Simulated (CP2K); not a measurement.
# C4F8 (octafluorocyclobutane): GFN1-xTB, part 2 of 2

CP2K 2026.2.

### Step 3. The distorted shape, same level

molecule.pdb

```
HETATM    1 F    MOL A   1       1.829   1.020   0.695  1.00  0.00           F
HETATM    2 C    MOL A   1       0.955   0.556  -0.268  1.00  0.00           C
HETATM    3 F    MOL A   1       1.372   0.857  -1.540  1.00  0.00           F
HETATM    4 C    MOL A   1      -0.646   0.916  -0.006  1.00  0.00           C
HETATM    5 F    MOL A   1      -1.120   1.439  -1.075  1.00  0.00           F
HETATM    6 F    MOL A   1      -0.876   1.666   1.091  1.00  0.00           F
HETATM    7 C    MOL A   1      -0.901  -0.593   0.256  1.00  0.00           C
HETATM    8 F    MOL A   1      -1.808  -1.133  -0.685  1.00  0.00           F
HETATM    9 F    MOL A   1      -1.422  -0.934   1.415  1.00  0.00           F
HETATM   10 C    MOL A   1       0.521  -0.880   0.022  1.00  0.00           C
HETATM   11 F    MOL A   1       0.810  -1.707  -1.068  1.00  0.00           F
HETATM   12 F    MOL A   1       1.222  -1.479   1.038  1.00  0.00           F
END
```

job.inp

```
&FORCE_EVAL
   METHOD QUICKSTEP
   &DFT
      CHARGE 0
      MULTIPLICITY 1
      &QS
         METHOD XTB
         EPS_DEFAULT 1.0E-10
         &XTB
            GFN_TYPE 1
            CHECK_ATOMIC_CHARGES F
         &END XTB
      &END QS
      &POISSON
         PERIODIC NONE
         POISSON_SOLVER ANALYTIC
      &END POISSON
      &SCF
         SCF_GUESS ATOMIC
         EPS_SCF 1.0E-06
         MAX_SCF 150
         &DIAGONALIZATION
            ALGORITHM STANDARD
         &END DIAGONALIZATION
         &MIXING
            METHOD DIRECT_P_MIXING
            ALPHA 0.4
         &END MIXING
      &END SCF
      &PRINT
         &MOMENTS
            PERIODIC F
            REFERENCE COM
            MAX_MOMENT 1
         &END MOMENTS
         &MO ON
            ENERGIES T
            OCCUPATION_NUMBERS T
            NDIGITS 6
            &EACH
               QS_SCF 0
            &END EACH
            ADD_LAST NUMERIC
         &END MO
         &HIRSHFELD OFF
         &END HIRSHFELD
      &END PRINT
   &END DFT
   &SUBSYS
      &CELL
         ABC [angstrom] 13.6 13.4 13
         PERIODIC NONE
      &END CELL
      &TOPOLOGY
         COORD_FILE_NAME molecule.pdb
         COORD_FILE_FORMAT PDB
         CONN_FILE_FORMAT OFF
         &CENTER_COORDINATES
         &END CENTER_COORDINATES
      &END TOPOLOGY
   &END SUBSYS
&END FORCE_EVAL
&GLOBAL
   PROJECT_NAME job
   RUN_TYPE ENERGY
   PRINT_LEVEL MEDIUM
&END GLOBAL
```

Command:

```console
OMP_NUM_THREADS=1 cp2k.psmp job.inp > job.out
```

Log:

```text
CP2K| version string:                                       CP2K version 2026.2
 CP2K| Input file name                                                   job.inp

 GLOBAL| Basis set file name                                           BASIS_SET
 GLOBAL| Potential file name                                           POTENTIAL
 GLOBAL| Coordinate file name                                       molecule.pdb
 GLOBAL| Method name                                                        CP2K
 GLOBAL| Project name                                                        job
 GLOBAL| Run type                                                         ENERGY
 GLOBAL| FFT library                                                       FFTW3
 GLOBAL| Diagonalization library                                       ScaLAPACK
 GLOBAL| Global print level                                               MEDIUM
 GLOBAL| Total number of message passing processes                             1
 GLOBAL| Number of threads for this process                                    1
 GLOBAL| CPU model name                                                  UNKNOWN

 CELL| Volume [angstrom^3]:                                          2369.120000
 CELL| Vector a [angstrom]:      13.600     0.000     0.000   |a| =    13.600000
 CELL| Vector b [angstrom]:       0.000    13.400     0.000   |b| =    13.400000
 CELL| Vector c [angstrom]:       0.000     0.000    13.000   |c| =    13.000000
 CELL| Angle (b,c), alpha [degree]:                                    90.000000
 CELL| Angle (a,c), beta  [degree]:                                    90.000000
 CELL| Angle (a,b), gamma [degree]:                                    90.000000
 CELL| Numerically orthorhombic:                                             YES
 CELL| Periodicity                                                          NONE

 xTB| Parameter file                                             xTB1_parameters
 xTB| Basis expansion STO-NG                                                   6
 xTB| Basis expansion STO-NG for Hydrogen                                      4
 xTB| Repulsive pair potential accuracy                               0.1000E-09
 xTB| Repulsive enhancement factor                                      0.000000
 xTB| Halogen interaction potential                                            T
 xTB| Halogen interaction potential cutoff radius                         20.000
 xTB| Nonbonded interactions                                                   F
 xTB| vdW potential type:                                              DFTD3(BJ)
 xTB| D3 Dispersion: Parameter                                         dftd3.dat
 xTB| Huckel constants ks kp kd                        1.850     2.250     2.000
 xTB| Huckel constants ksp k2sh                                  2.080     2.850
 xTB| Mataga-Nishimoto exponent                                            2.000
 xTB| Repulsion potential exponent                                         1.500
 xTB| Coordination number scaling kcn(s) kcn(p) kc     0.006    -0.003    -0.005
 xTB| Electronegativity scaling                                           -0.007
 xTB| Halogen potential scaling kxr kx2                          1.300     0.440
 xTB| SCC mixer:                                                       AUTO
 xTB| tblite accuracy:                                                 1.000E+00
 xTB| tblite SCC mixer damping:                                            0.400
 xTB| tblite SCC mixer iterations:                                           250
 xTB| tblite SCC mixer memory:                                               250
 xTB| tblite SCC mixer solver:                                         GVD
 xTB| tblite SCC mixer omega0:                                         1.000E-02
 xTB| tblite SCC mixer min weight:                                     1.000E+00
 xTB| tblite SCC mixer max weight:                                     1.000E+05
 xTB| tblite SCC mixer weight factor:                                  1.000E-02

 vdW POTENTIAL|                                                   Pair Potential
 vdW POTENTIAL|          DFT-D3 (Version 3.1)
 vdW POTENTIAL|          Potential Form: S. Grimme et al, JCP 132: 154104 (2010)
 vdW POTENTIAL|          BJ Damping: S. Grimme et al, JCC 32: 1456 (2011)
 vdW POTENTIAL|          Cutoff Radius [Bohr]:                             15.00
 vdW POTENTIAL|          s6 Scaling Factor:                               1.0000
 vdW POTENTIAL|          a1 Damping Factor:                               0.6300
 vdW POTENTIAL|          s8 Scaling Factor:                               2.4000
 vdW POTENTIAL|          a2 Damping Factor:                               5.0000
 vdW POTENTIAL|          Cutoff for CN calculation:                   0.1000E-05

 ATOMIC KIND INFORMATION

  1. Atomic kind: F                                     Number of atoms:       8

     Orbital Basis Set                                           Fluorine_STO-6G

       Number of orbital shell sets:                                           2
       Number of orbital shells:                                               2
       Number of primitive Cartesian functions:                               12
       Number of Cartesian basis functions:                                    4
       Number of spherical basis functions:                                    4
       Norm type:                                                              2

     AE Potential information for                                       Fluorine
       Gaussian exponent of the core charge distribution:               3.858025
       Electronic configuration (s p d ...):                       2   5   0   0

  2. Atomic kind: C                                     Number of atoms:       4

     Orbital Basis Set                                             Carbon_STO-6G

       Number of orbital shell sets:                                           2
       Number of orbital shells:                                               2
       Number of primitive Cartesian functions:                               12
       Number of Cartesian basis functions:                                    4
       Number of spherical basis functions:                                    4
       Norm type:                                                              2

     AE Potential information for                                         Carbon
       Gaussian exponent of the core charge distribution:               3.373250
       Electronic configuration (s p d ...):                       2   2   0   0

 MOLECULE KIND INFORMATION

 All atoms are their own molecule, skipping detailed information

 TOTAL NUMBERS AND MAXIMUM NUMBERS

  Total number of            - Atomic kinds:                                   2
                             - Atoms:                                         12
                             - Shell sets:                                    24
                             - Shells:                                        24
                             - Primitive Cartesian functions:                144
                             - Cartesian basis functions:                     48
                             - Spherical basis functions:                     48

  Maximum angular momentum of the orbital basis functions:                     1

 MODULE QUICKSTEP: ATOMIC COORDINATES IN ANGSTROM

   Atom Kind Element         X             Y             Z       Z(eff)     Mass
      1    1 F     9      8.618500      7.740500      7.257500   7.0000  18.9984
      2    2 C     6      7.744500      7.276500      6.294500   4.0000  12.0107
      3    1 F     9      8.161500      7.577500      5.022500   7.0000  18.9984
      4    2 C     6      6.143500      7.636500      6.556500   4.0000  12.0107
      5    1 F     9      5.669500      8.159500      5.487500   7.0000  18.9984
      6    1 F     9      5.913500      8.386500      7.653500   7.0000  18.9984
      7    2 C     6      5.888500      6.127500      6.818500   4.0000  12.0107
      8    1 F     9      4.981500      5.587500      5.877500   7.0000  18.9984
      9    1 F     9      5.367500      5.786500      7.977500   7.0000  18.9984
     10    2 C     6      7.310500      5.840500      6.584500   4.0000  12.0107
     11    1 F     9      7.599500      5.013500      5.494500   7.0000  18.9984
     12    1 F     9      8.011500      5.241500      7.600500   7.0000  18.9984

 SCF PARAMETERS         Density guess:                                    ATOMIC
                        --------------------------------------------------------
                        max_scf:                                             150
                        max_scf_history:                                       0
                        max_diis:                                              4
                        --------------------------------------------------------
                        eps_scf:                                        1.00E-06
                        eps_scf_history:                                0.00E+00
                        eps_diis:                                       1.00E-01
                        eps_eigval:                                     1.00E-05
                        --------------------------------------------------------
                        level_shift [a.u.]:                             0.000000
                        --------------------------------------------------------
                        Mixing method:                           DIRECT_P_MIXING
                        --------------------------------------------------------
                        No outer SCF

 PW_GRID| Information for grid number                                          1
 PW_GRID| Cutoff [a.u.]                                                      1.0
 PW_GRID| spherical cutoff:                                                   NO
 PW_GRID|   Bounds   1             -6       5                Points:          12
 PW_GRID|   Bounds   2             -6       5                Points:          12
 PW_GRID|   Bounds   3             -6       5                Points:          12
 PW_GRID| Volume element (a.u.^3)   9.252         Volume (a.u.^3)     15987.6144
 PW_GRID| Grid span                                                    FULLSPACE

 POISSON| Solver                                                        ANALYTIC
 POISSON| Periodicity                                                       NONE

 Extrapolation method: initial_guess

 Number of electrons:                                                         72
 Number of occupied orbitals:                                                 36
 Number of molecular orbitals:                                                36

 Number of orbital functions:                                                 48
 Number of independent orbital functions:                                     48

 SCF WAVEFUNCTION OPTIMIZATION

  Step     Update method      Time    Convergence         Total energy    Change
  ------------------------------------------------------------------------------
     1 P_Mix/Diag. 0.40E+00    0.0     0.93357046       -48.8715884268 -4.89E+01
     2 P_Mix/Diag. 0.40E+00    0.0     0.29616799       -48.8857348171 -1.41E-02
     3 P_Mix/Diag. 0.40E+00    0.0     0.05944687       -49.1384206524 -2.53E-01
     4 DIIS/Diag.  0.13E-01    0.0     0.04799464       -49.2927979259 -1.54E-01
     5 DIIS/Diag.  0.59E-01    0.0     0.00976386       -49.5182634255 -2.25E-01
     6 DIIS/Diag.  0.40E-01    0.0     0.02313225       -49.5216888010 -3.43E-03
     7 DIIS/Diag.  0.38E-02    0.0     0.00346459       -49.5245232814 -2.83E-03
     8 DIIS/Diag.  0.20E-02    0.0     0.00124015       -49.5245509099 -2.76E-05
     9 DIIS/Diag.  0.15E-03    0.0     0.00020241       -49.5245602008 -9.29E-06
    10 DIIS/Diag.  0.20E-03    0.0     0.00013668       -49.5245601875  1.33E-08
    11 DIIS/Diag.  0.98E-04    0.0     0.00005287       -49.5245602230 -3.55E-08
    12 DIIS/Diag.  0.95E-05    0.0     0.00001296       -49.5245602360 -1.30E-08
    13 DIIS/Diag.  0.13E-04    0.0     0.00000726       -49.5245602360  3.60E-11
    14 DIIS/Diag.  0.31E-05    0.0     0.00000238       -49.5245602361 -9.36E-11
    15 DIIS/Diag.  0.67E-06    0.0     0.00000042       -49.5245602361 -1.58E-11

  *** SCF run converged in    15 steps ***

  Core Hamiltonian energy:                                    -49.78867797510192
  Repulsive potential energy:                                   0.11039458648904
  Electronic energy:                                            0.15188999820282
  DFTB3 3rd order energy:                                       0.00619070610793
  Dispersion energy:                                           -0.00435755180189
  Correction for halogen bonding:                               0.00000000000000

  Total energy:                                               -49.52456023610400

 MULLIKEN POPULATION ANALYSIS

  # Atom   Element   Kind        Atomic population                    Net charge
       1     F          1                 7.212785                     -0.212785
       3     F          1                 7.200737                     -0.200737
       5     F          1                 7.181211                     -0.181211
       6     F          1                 7.213655                     -0.213655
       8     F          1                 7.232252                     -0.232252
       9     F          1                 7.189009                     -0.189009
      11     F          1                 7.224965                     -0.224965
      12     F          1                 7.209651                     -0.209651
       2     C          2                 3.598349                      0.401651
       4     C          2                 3.571392                      0.428608
       7     C          2                 3.580655                      0.419345
      10     C          2                 3.585338                      0.414662
 # Total charge                          72.000000                     -0.000000

 TB_DIPOLE| Dipole type                                             non-periodic
 TB_DIPOLE| Ref. Point [Bohr]      12.82349575      12.65115140      12.37862845
 TB_DIPOLE| Moment [a.u.]          -0.14986576       0.24628868       0.08220742
 TB_DIPOLE| Moment [Debye]         -0.38092072       0.62600333       0.20895040
 TB_DIPOLE| Derivative [a.u.]       0.00000000       0.00000000       0.00000000

 MO| EIGENVALUES AND OCCUPATION NUMBERS
 MO|
 MO|  Index      Eigenvalue [a.u.]        Eigenvalue [eV]             Occupation
 MO|      1              -0.977097             -26.588164               2.000000
 MO|      2              -0.962848             -26.200425               2.000000
 MO|      3              -0.952447             -25.917404               2.000000
 MO|      4              -0.943365             -25.670263               2.000000
 MO|      5              -0.940739             -25.598819               2.000000
 MO|      6              -0.937142             -25.500934               2.000000
 MO|      7              -0.928458             -25.264615               2.000000
 MO|      8              -0.922932             -25.114250               2.000000
 MO|      9              -0.829158             -22.562547               2.000000
 MO|     10              -0.759548             -20.668351               2.000000
[... 22 lines of this table left out ...]
 MO|     33              -0.596722             -16.237618               2.000000
 MO|     34              -0.567588             -15.444852               2.000000
 MO|     35              -0.560318             -15.247018               2.000000
 MO|     36              -0.535999             -14.585269               2.000000
 MO| Sum:                                                              72.000000
 MO| E(Fermi):           -0.535999 a.u.        -14.585269 eV

 ENERGY| Total FORCE_EVAL ( QS ) energy [hartree]            -49.524560236104001

 MEMORY| Estimated peak process memory [MiB]                                 150

 -------------------------------------------------------------------------------
 ----                             MULTIGRID INFO                            ----
 -------------------------------------------------------------------------------
 total grid count     :           600              cutoff [a.u.]            1.00

 -------------------------------------------------------------------------------
 -                                                                             -
 -                                T I M I N G                                  -
 -                                                                             -
 -------------------------------------------------------------------------------
 SUBROUTINE                       CALLS  ASD         SELF TIME        TOTAL TIME
                                MAXIMUM       AVERAGE  MAXIMUM  AVERAGE  MAXIMUM
 CP2K                                 1  1.0    0.006    0.006    0.151    0.151
 qs_init_subsys                       1  2.0    0.002    0.002    0.103    0.103
 qs_dispersion_pairpot_init           1  3.0    0.094    0.094    0.094    0.094
 qs_energies                          1  2.0    0.000    0.000    0.040    0.040
 scf_env_do_scf                       1  3.0    0.000    0.000    0.035    0.035
 scf_env_do_scf_inner_loop           15  4.0    0.001    0.001    0.034    0.034
 qs_scf_new_mos                      15  5.0    0.000    0.000    0.028    0.028
 calculate_dm_sparse                 16  6.0    0.000    0.000    0.011    0.011
 cp_dbcsr_plus_fm_fm_t               16  7.0    0.000    0.000    0.011    0.011
 dbcsr_multiply_generic              16  8.0    0.001    0.001    0.009    0.009
 eigensolver                         16  6.0    0.001    0.001    0.008    0.008
 copy_dbcsr_to_fm                    31  6.4    0.000    0.000    0.007    0.007
 cp_fm_syevd                         16  7.0    0.006    0.006    0.006    0.006
 qs_diis_b_step                      14  6.0    0.000    0.000    0.006    0.006
 dbcsr_complete_redistribute         47  7.9    0.003    0.003    0.005    0.005
 -------------------------------------------------------------------------------

 -------------------------------------------------------------------------------
```

Run time: 0.52 s. Hardware: 1 thread of Arm Neoverse N1, shared host; peak memory 0.15 GiB.

### Step 4. Outcome

What follows sums up all 2 parts.

At GFN1-xTB:

| quantity | value |
| --- | --- |
| first shape: total energy | -49.55164 Eh |
| first shape: dipole moment (from atomic charges alone) | 0.01 D |
| first shape: HOMO energy | -14.47 eV |
| first shape: dispersion energy | -11.47 kJ/mol |
| distorted shape: total energy | -49.52456 Eh |
| distorted shape: dipole moment (from atomic charges alone) | 0.76 D |
| distorted shape: HOMO energy | -14.59 eV |
| distorted shape: dispersion energy | -11.44 kJ/mol |
| energy change with the atoms displaced | 0.737 eV |

**Reading.** With the atoms displaced the energy rises by 0.74 eV (71.1 kJ/mol). The first shape isn't relaxed at this level, so the change isn't measured from a minimum. The dipole (distorted shape) comes from point charges on the atoms alone, without atomic dipoles, so it is partial.
